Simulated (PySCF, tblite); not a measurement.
# C₄H₁₀N₂SeSi₂: geometry, infrared bands and NMR shifts

Wanted: the infrared bands and NMR shifts of C₄H₁₀N₂SeSi₂ (`Cc1cn([SiH2][SiH2][SeH])cn1`), by calculation.

Computed with tblite 0.8.0 and PySCF 2.14.0, with density-fitted response routines of our own, on a single molecule in the gas phase. Atoms are numbered from 0 throughout.

## 1. The starting structure

19 atoms, charge 0, multiplicity 1; geometry from: force field or distance geometry start.

Bonds of the start (Å): C0–C1 1.50, C1–C2 1.36, C2–N3 1.34, N3–Si4 1.78, Si4–Si5 2.25, Si5–Se6 2.28, N3–C7 1.36, C7–N8 1.34, N8–C1 1.36, C0–H9 1.10, C0–H10 1.09, C0–H11 1.11, C2–H12 1.10, Si4–H13 1.45, Si4–H14 1.47, Si5–H15 1.44, Si5–H16 1.49, Se6–H17 1.53, C7–H18 1.10.

## 2. Optimising the geometry with GFN2-xTB

Job settings and geometry (Å):

```
{"job": {"kind": "relax", "xc": "GFN2-xTB", "basis": "xTB"}, "charge": 0, "multiplicity": 1}
C      3.440600     0.918600    -0.263400
C      2.221500     0.047800    -0.122700
C      0.972500     0.328400    -0.595800
N      0.155900    -0.685500    -0.274900
Si    -1.577300    -0.783400    -0.668100
Si    -2.679800     1.052200     0.032200
Se    -4.601000     0.339100     1.020600
C      0.890700    -1.596500     0.412600
N      2.154500    -1.153400     0.502700
H      3.255600     1.948800     0.081400
H      3.792800     0.885900    -1.289500
H      4.202100     0.449900     0.390300
H      0.714500     1.245700    -1.138600
H     -1.855300    -1.033100    -2.073500
H     -2.151000    -1.881100     0.121400
H     -2.998100     1.937300    -1.061700
H     -1.899500     1.731200     1.100000
H     -4.590300    -1.187500     1.001500
H      0.541800    -2.555300     0.833300
```

Run with:

```console
$ OMP_NUM_THREADS=1 python probes_run.py task.json out
```

The driver reads the jobs from task.json and runs them one after another.

What it wrote:

```text
step      E/eV     max force
  0    -712.26410    2.523
  1    -712.46945    1.064
  2    -712.53690    0.662
  3    -712.61021    0.613
  4    -712.63299    0.583
  5    -712.68434    0.523
  6    -712.71414    0.410
  7    -712.74151    0.359
  8    -712.76129    0.328
  9    -712.77436    0.233
 10    -712.78230    0.212
 11    -712.78869    0.170
 12    -712.79301    0.156
 13    -712.79522    0.112
 14    -712.79651    0.111
 15    -712.79765    0.093
 16    -712.79866    0.096
 17    -712.79943    0.073
 18    -712.79989    0.053
 19    -712.80022    0.045
 20    -712.80061    0.068
 21    -712.80119    0.077
 22    -712.80189    0.082
 23    -712.80254    0.054
 24    -712.80308    0.050
 25    -712.80360    0.064
 26    -712.80419    0.069
 27    -712.80485    0.064
 28    -712.80553    0.061
 29    -712.80626    0.072
 30    -712.80702    0.084
 31    -712.80764    0.074
 32    -712.80808    0.051
 33    -712.80850    0.053
 34    -712.80907    0.069
 35    -712.81001    0.112
 36    -712.81133    0.119
 37    -712.81278    0.100
 38    -712.81425    0.075
 39    -712.81567    0.080
 40    -712.81714    0.102
 41    -712.81725    0.198
 42    -712.81918    0.119
 43    -712.82007    0.081
 44    -712.82142    0.088
 45    -712.82273    0.087
 46    -712.82404    0.114
 47    -712.82548    0.085
 48    -712.82694    0.109
 49    -712.82854    0.070
 50    -712.82964    0.054
 51    -712.83021    0.061
 52    -712.83070    0.062
 53    -712.83121    0.058
 54    -712.83171    0.093
 55    -712.83238    0.045
 56    -712.83302    0.040
 57    -712.83328    0.047
 58    -712.83346    0.041
 59    -712.83362    0.024
 60    -712.83379    0.025
 61    -712.83399    0.042
 62    -712.83421    0.047
 63    -712.83443    0.040
 64    -712.83458    0.024
 65    -712.83467    0.020
 66    -712.83474    0.026
 67    -712.83481    0.030
 68    -712.83490    0.028
 69    -712.83502    0.027
 70    -712.83515    0.033
 71    -712.83530    0.041
 72    -712.83544    0.044
 73    -712.83560    0.040
 74    -712.83580    0.035
 75    -712.83604    0.042
 76    -712.83626    0.035
 77    -712.83643    0.027
 78    -712.83656    0.023
 79    -712.83668    0.031
 80    -712.83681    0.035
 81    -712.83695    0.029
 82    -712.83706    0.023
 83    -712.83714    0.024
 84    -712.83723    0.030
 85    -712.83736    0.036
 86    -712.83751    0.034
 87    -712.83765    0.023
 88    -712.83776    0.023
 89    -712.83786    0.027
 90    -712.83801    0.032
 91    -712.83820    0.034
 92    -712.83837    0.032
 93    -712.83848    0.029
 94    -712.83856    0.026
 95    -712.83868    0.035
 96    -712.83886    0.040
 97    -712.83912    0.043
 98    -712.83945    0.057
 99    -712.83981    0.060
100    -712.84016    0.052
101    -712.84047    0.039
102    -712.84075    0.051
103    -712.84103    0.047
104    -712.84131    0.046
105    -712.84159    0.048
106    -712.84183    0.057
107    -712.84217    0.062
108    -712.84260    0.049
109    -712.84292    0.040
110    -712.84318    0.031
111    -712.84334    0.030
112    -712.84346    0.029
113    -712.84359    0.028
114    -712.84383    0.047
115    -712.84425    0.059
116    -712.84481    0.067
117    -712.84528    0.051
118    -712.84555    0.039
119    -712.84569    0.033
120    -712.84583    0.032
121    -712.84597    0.035
122    -712.84613    0.030
123    -712.84625    0.031
124    -712.84637    0.025
125    -712.84645    0.020
126    -712.84651    0.019
127    -712.84658    0.023
128    -712.84667    0.030
129    -712.84677    0.033
130    -712.84687    0.029
131    -712.84696    0.020
132    -712.84705    0.020
133    -712.84716    0.022
134    -712.84729    0.026
135    -712.84737    0.023
136    -712.84742    0.015
137    -712.84745    0.014
138    -712.84749    0.015
139    -712.84755    0.026
140    -712.84766    0.033
141    -712.84778    0.027
142    -712.84788    0.026
143    -712.84796    0.022
144    -712.84805    0.024
145    -712.84815    0.028
146    -712.84825    0.020
147    -712.84832    0.023
148    -712.84840    0.026
149    -712.84850    0.031
150    -712.84867    0.033
151    -712.84884    0.027
152    -712.84899    0.026
153    -712.84911    0.030
154    -712.84926    0.032
155    -712.84947    0.031
156    -712.84962    0.035
157    -712.84976    0.025
158    -712.84985    0.016
159    -712.84989    0.018
160    -712.84995    0.013
161    -712.84998    0.018
162    -712.85003    0.019
163    -712.85006    0.016
164    -712.85009    0.012
165    -712.85011    0.009
```

The steps of the relaxation: (not every step is listed)

```
step  energy from step 0 (eV)  largest force (eV/Å)
   0                   0.0000                2.5227
   1                  -0.2054                1.0645
   2                  -0.2728                0.6618
   3                  -0.3461                0.6127
   4                  -0.3689                0.5830
   5                  -0.4202                0.5228
   6                  -0.4500                0.4098
   7                  -0.4774                0.3590
   8                  -0.4972                0.3279
  23                  -0.5384                0.0536
  38                  -0.5502                0.0755
  53                  -0.5671                0.0577
  68                  -0.5708                0.0282
  83                  -0.5730                0.0244
  98                  -0.5754                0.0568
 113                  -0.5795                0.0275
 128                  -0.5826                0.0298
 143                  -0.5839                0.0221
 158                  -0.5857                0.0164
 160                  -0.5859                0.0134
 161                  -0.5859                0.0181
 162                  -0.5859                0.0188
 163                  -0.5860                0.0161
 164                  -0.5860                0.0122
 165                  -0.5860                0.0093
```

Close pairs (by a distance rule), those that changed most:

```
   bond  before (Å)  after (Å)  change (Å)
Se6–H17       1.527      1.433      -0.093
Si4–Si5       2.253      2.322      +0.069
  C7–N8       1.342      1.293      -0.049
  C2–N3       1.341      1.379      +0.039
 C7–H18       1.104      1.071      -0.033
 N3–Si4       1.780      1.748      -0.032
 C2–H12       1.097      1.071      -0.026
Si5–Se6       2.275      2.300      +0.025
```

The end geometry stands in the next job.

## 3. Infrared spectrum with GFN2-xTB

Job settings and geometry (Å):

```
{"job": {"kind": "ir", "xc": "GFN2-xTB", "basis": "xTB"}, "charge": 0, "multiplicity": 1}
C      3.373876     0.974348    -0.293375
C      2.179844     0.093184    -0.211271
C      0.868748     0.382701    -0.437550
N      0.147503    -0.775829    -0.236471
Si    -1.567669    -1.022778    -0.468111
Si    -2.578399     0.960038     0.194742
Se    -4.863566     0.701488     0.228339
C      1.085840    -1.706199     0.101119
N      2.288000    -1.231440     0.129400
H      3.072391     2.008080    -0.442013
H      4.009152     0.663846    -1.121746
H      3.957598     0.892251     0.621056
H      0.384031     1.294752    -0.721118
H     -1.772917    -1.396182    -1.874453
H     -1.873074    -2.190395     0.367139
H     -2.453264     2.080168    -0.739969
H     -2.203014     1.461930     1.521799
H     -4.885669    -0.461108     1.066583
H      0.820784    -2.719605     0.323602
```

What it wrote:

```text
mode    cm-1     km/mol
  1      20.0      2.10
  2      24.2      2.37
  3      46.0      4.13
  4      66.8      0.53
  5      87.0      1.18
  6     110.1     17.53
  7     117.4      0.99
  8     180.8      3.42
  9     275.6      2.53
 10     322.9     40.23
 11     331.6     17.88
 12     356.3     32.10
 13     431.2      2.06
 14     445.8     34.72
 15     490.2      2.39
 16     534.1     23.33
 17     579.2     28.87
 18     594.3    289.40
 19     606.9     16.63
 20     642.4     11.70
 21     661.2    715.85
 22     704.4     14.70
 23     730.5     32.11
 24     749.9      9.64
 25     771.9    380.13
 26     795.2      7.68
 27     809.5      0.56
 28     987.9      2.46
 29     992.5      6.99
 30    1020.3     47.57
 31    1035.4      9.39
 32    1103.9     50.96
 33    1164.5     24.23
 34    1260.5     20.75
 35    1307.6    171.45
 36    1363.5    194.79
 37    1395.9     21.56
 38    1463.3      2.85
 39    1478.0      5.06
 40    1512.6    168.01
 41    1594.2     43.27
 42    2093.5    316.72
 43    2194.0     69.91
 44    2216.3    427.96
 45    2219.0     86.98
 46    2249.7    299.81
 47    3010.8     20.10
 48    3032.0     18.54
 49    3043.0     25.54
 50    3165.3     33.80
 51    3175.1     17.71
```

The strongest bands and the atoms that carry them (share of the mass-weighted mode):

```
cm⁻¹  km/mol                                   atoms
 594   289.4                      H16 71 %, H17 18 %
 661   715.9  H15 38 %, H17 16 %, H14 15 %, H13 15 %
 772   380.1  H14 27 %, H13 23 %, H15 23 %, H16 20 %
1308   171.4               C1 44 %, N3 19 %, N8 10 %
1364   194.8      N3 32 %, C1 19 %, N8 15 %, C2 13 %
2094   316.7                                H17 98 %
2216   428.0                      H16 77 %, H13 12 %
2250   299.8                                H15 90 %
```

## 4. Shielding tensors: PBE0/pcSseg-1

Settings changed since step 3:

```diff
@@ -1,2 +1,2 @@
-{"job": {"kind": "ir", "xc": "GFN2-xTB", "basis": "xTB"}, "charge": 0, "multiplicity": 1}
+{"job": {"kind": "nmr", "xc": "PBE0", "basis": "pcSseg-1"}, "charge": 0, "multiplicity": 1}
 C      3.373876     0.974348    -0.293375
```

Level: GIAO PBE0/pcSseg-1 NMR shielding, non-relativistic, gas phase.

What it wrote:

```text
coarse grid: 75840 points
cycle   1  E = -3247.3134781934  dE =  3.363e-01  |g| = 7.740e-01  |ddm| = 4.216e+00
cycle   2  E = -3247.2599835049  dE =  5.349e-02  |g| = 7.331e-01  |ddm| = 1.354e+00
cycle   3  E = -3247.3503369132  dE = -9.035e-02  |g| = 3.505e-01  |ddm| = 1.105e+00
cycle   4  E = -3247.3767965939  dE = -2.646e-02  |g| = 7.459e-02  |ddm| = 3.253e-01
cycle   5  E = -3247.3778306988  dE = -1.034e-03  |g| = 2.526e-02  |ddm| = 7.660e-02
cycle   6  E = -3247.3779553249  dE = -1.246e-04  |g| = 6.254e-03  |ddm| = 2.275e-02
cycle   7  E = -3247.3779638136  dE = -8.489e-06  |g| = 1.764e-03  |ddm| = 6.583e-03
final grid: 157464 points
cycle   8  E = -3247.3779560893  dE =  5.427e-07  |g| = 2.317e-03  |ddm| = 3.948e-03
cycle   9  E = -3247.3779544804  dE =  1.609e-06  |g| = 3.430e-03  |ddm| = 5.222e-03
cycle  10  E = -3247.3779573406  dE = -2.860e-06  |g| = 3.003e-04  |ddm| = 3.258e-03
cycle  11  E = -3247.3779573623  dE = -2.170e-08  |g| = 3.108e-05  |ddm| = 3.197e-04
cycle  12  E = -3247.3779573625  dE = -2.042e-10  |g| = 1.227e-05  |ddm| = 3.758e-05
converged SCF energy = -3247.3779573625

GIAO shielding tensors (ppm)
atom      isotropic    diamagn.    paramagn.     s11        s22        s33       span
  0 C      170.504     245.794     -75.291    159.362    163.820    188.329     28.967
  1 C       37.837     266.594    -228.757    -38.049     32.455    119.107    157.156
  2 C       66.980     257.423    -190.443    -12.570     82.567    130.943    143.514
  3 N       95.754     332.968    -237.214     -4.755     99.699    192.318    197.074
  4 Si     402.140     882.279    -480.139    366.802    385.482    454.137     87.335
  5 Si     420.541     879.682    -459.141    376.200    427.730    457.693     81.493
  6 Se    2333.669    2999.139    -665.470   2099.093   2140.886   2761.027    661.934
  7 C       42.112     251.544    -209.432    -31.235     55.414    102.157    133.393
  8 N      -50.539     337.080    -387.619   -258.977   -112.326    219.686    478.663
  9 H       29.621      29.698      -0.077     24.398     29.628     34.837     10.438
 10 H       29.153      26.882       2.270     25.077     26.617     35.764     10.687
 11 H       29.130      27.777       1.354     24.703     27.195     35.494     10.791
 12 H       25.328      36.370     -11.042     21.302     24.517     30.164      8.861
 13 H       26.436      29.616      -3.181     22.608     25.356     31.344      8.736
 14 H       26.547      30.956      -4.410     22.046     27.122     30.473      8.427
 15 H       26.747      29.665      -2.918     21.997     26.072     32.174     10.177
 16 H       26.602      30.195      -3.593     20.919     26.500     32.387     11.468
 17 H       32.188      29.870       2.318     21.351     27.003     48.211     26.860
 18 H       24.535      31.305      -6.770     20.051     25.169     28.387      8.337
```

It took 3.1 min on 1 thread of Intel Xeon at 2.50GHz, shared host; peak memory 1.1 GiB.

Shifts follow as δ = σ(reference) − σ, with reference shieldings (ppm) from runs at the same level and on the same kind of geometry: 1H TMS 31.72, 13C TMS 186.9, 29Si TMS 349.2, 15N NH3 267.7, 77Se Me2Se 1758. The references are single molecules in the gas phase, so shifts against H2O, NH3, PH3, H3PO4 or CFCl3 are not on the usual liquid scales and can be off by tens of ppm. Atoms listed in one row are averaged.

```
       atoms                                              environment  σ (ppm)  δ (ppm)
          C1      substituted aromatic carbon next to a ring nitrogen     37.8    149.1
          C7                 aromatic CH between two ring heteroatoms     42.1    144.8
          C2                      aromatic CH next to a ring nitrogen     67.0    119.9
          C0                        methyl carbon on an aromatic ring    170.5     16.4
         H18  hydrogen on an aromatic CH between two ring heteroatoms    24.54     7.18
         H12       hydrogen on an aromatic CH next to a ring nitrogen    25.33     6.39
    H13, H14                    hydrogen on a silicon bonded to N, Si    26.49     5.23
    H15, H16                   hydrogen on a silicon bonded to Se, Si    26.67     5.04
H9, H10, H11          hydrogen on a methyl carbon on an aromatic ring    29.30     2.42
         H17                      hydrogen on a selenium bonded to Si    32.19    -0.47
          N8                       pyridine-type nitrogen of an azole    -50.5    318.3
          N3                               pyrrole-type ring nitrogen     95.8    172.0
         Si4                             silicon bonded to N, Si, 2 H    402.1    -53.0
         Si5                            silicon bonded to Se, Si, 2 H    420.5    -71.4
         Se6                                 selenium bonded to Si, H     2334     -575
```

Charges from the same density, by scheme (e):

```
atoms  Mulliken    IAO  Hirshfeld  ESP fit
   C0     -0.12  -0.43      -0.12    -0.76
   C1     -0.16   0.08       0.02     0.64
   C2      0.11  -0.16      -0.05    -0.54
   N3     -0.70  -0.37      -0.12     0.12
  Si4      0.53   0.60       0.31     0.10
  Si5      0.27   0.32       0.21     0.14
  Se6     -0.40  -0.21      -0.09    -0.27
   C7      0.31   0.04       0.04     0.10
   N8     -0.41  -0.33      -0.21    -0.59
```

Mayer bond orders: C0–C1 1.08, C1–C2 1.55, C2–N3 1.08, N3–Si4 0.80, Si4–Si5 0.89, Si5–Se6 0.95, N3–C7 1.15, C7–N8 1.67, N8–C1 1.30.

Ring of atoms C1, C2, N3, C7, N8: NICS(0) -11.9, NICS(1) -10.9, NICS(1)zz -28.4 ppm (means of both faces).

The fields below are evaluated on a grid from the run's orbitals.

Frontier orbitals at PBE0/pcSseg-1, with the share of their density that lies nearest to each atom:

```
orbital  energy (eV)                                                           lies on
   HOMO        -6.61                           C1, C2 about 28 % each; C7 19 %; N3 6 %
   LUMO        -1.11  Si4, Si5 about 18 % each; Se6 12 %; H14, H15, H16 about 9 % each
```

ELF in a plane through or near 9 of the atoms.

Ten even steps from '0' (0.00) to '9' (1.00):
```
0000000000000000000000000000
0000000000000000000000000000
0000000000000000000000000000
0000000000000000000000000000
0000000462000000133001332000
0000002998000000266203675200
0000003999005500365336888500
0000002895028830207183428610
0000015426367720417181636410
0000026486382521795464245100
0000012242256775388314873000
0000000027725257015102652000
0000000386463753389300010000
0000000588742401999800000000
0000000165169930999800000000
0000000011069950699500000000
0000000000039820021000000000
0000000000000000000000000000
0000000000000000000000000000
0000000000000000000000000000
```
The map spans 15.2 Å across and 10.7 Å up, centred on the molecule. Atoms in the plane (x, y in Å): C0 (-3.4, 0.8), C1 (-2.2, 0.0), N3 (-0.1, -0.8), Si5 (2.5, 1.1), Se6 (4.8, 1.0), C7 (-1.0, -1.8), N8 (-2.2, -1.4), H9 (-3.2, 1.8), H14 (2.0, -2.1).

On the surface of density 0.002 e/bohr³ the electrostatic potential runs from -1.87 V near N8 to 1.54 V near H14.

## 5. Outcome

```
                                                              quantity                                    value
                             strongest single infrared mode (GFN2-xTB)                     661 cm⁻¹, 716 km/mol
                                          zero-point energy (GFN2-xTB)                            79.4 kcal/mol
                                13C shifts against TMS (PBE0/pcSseg-1)            149.1, 144.8, 119.9, 16.4 ppm
1H shifts against TMS (PBE0/pcSseg-1, means over atoms taken as alike)  7.18, 6.39, 5.23, 5.04, 2.42, -0.47 ppm
                                15N shifts against NH3 (PBE0/pcSseg-1)                         318.3, 172.0 ppm
                               29Si shifts against TMS (PBE0/pcSseg-1)                         -53.0, -71.4 ppm
                             77Se shifts against Me2Se (PBE0/pcSseg-1)                                 -575 ppm
                                 surface potential, least and greatest                       -1.87 V and 1.54 V
```

**Reading.** Over 165 steps the energy fell by 0.586 eV; of the close pairs, Se6–H17 changed most, 1.527 to 1.433 Å. All 51 modes are real, so the xTB geometry is a minimum. The strongest single mode, at 661 cm⁻¹, has its largest shares on H15, H17, H14 and H13 (the list is cut at 4 atoms). GFN2-xTB is a fitted tight-binding method: band positions and strengths are rough. Its intensities can rank the bands wrongly. At PBE0/pcSseg-1: The widest tensor belongs to Se6: span 662 ppm, with a paramagnetic part of -665 ppm. NICS(1)zz of -28 ppm above the planar ring from C1 marks a diatropic (aromatic) ring current. At PBE0/pcSseg-1, counted by nearest atom on the grid, the HOMO lies on C1, C2 about 28 % each; C7 19 %, the LUMO on Si4, Si5 about 18 % each; Se6 12 %. Spin-orbit coupling is left out, which matters for shieldings and couplings at and beside the heavy atoms.
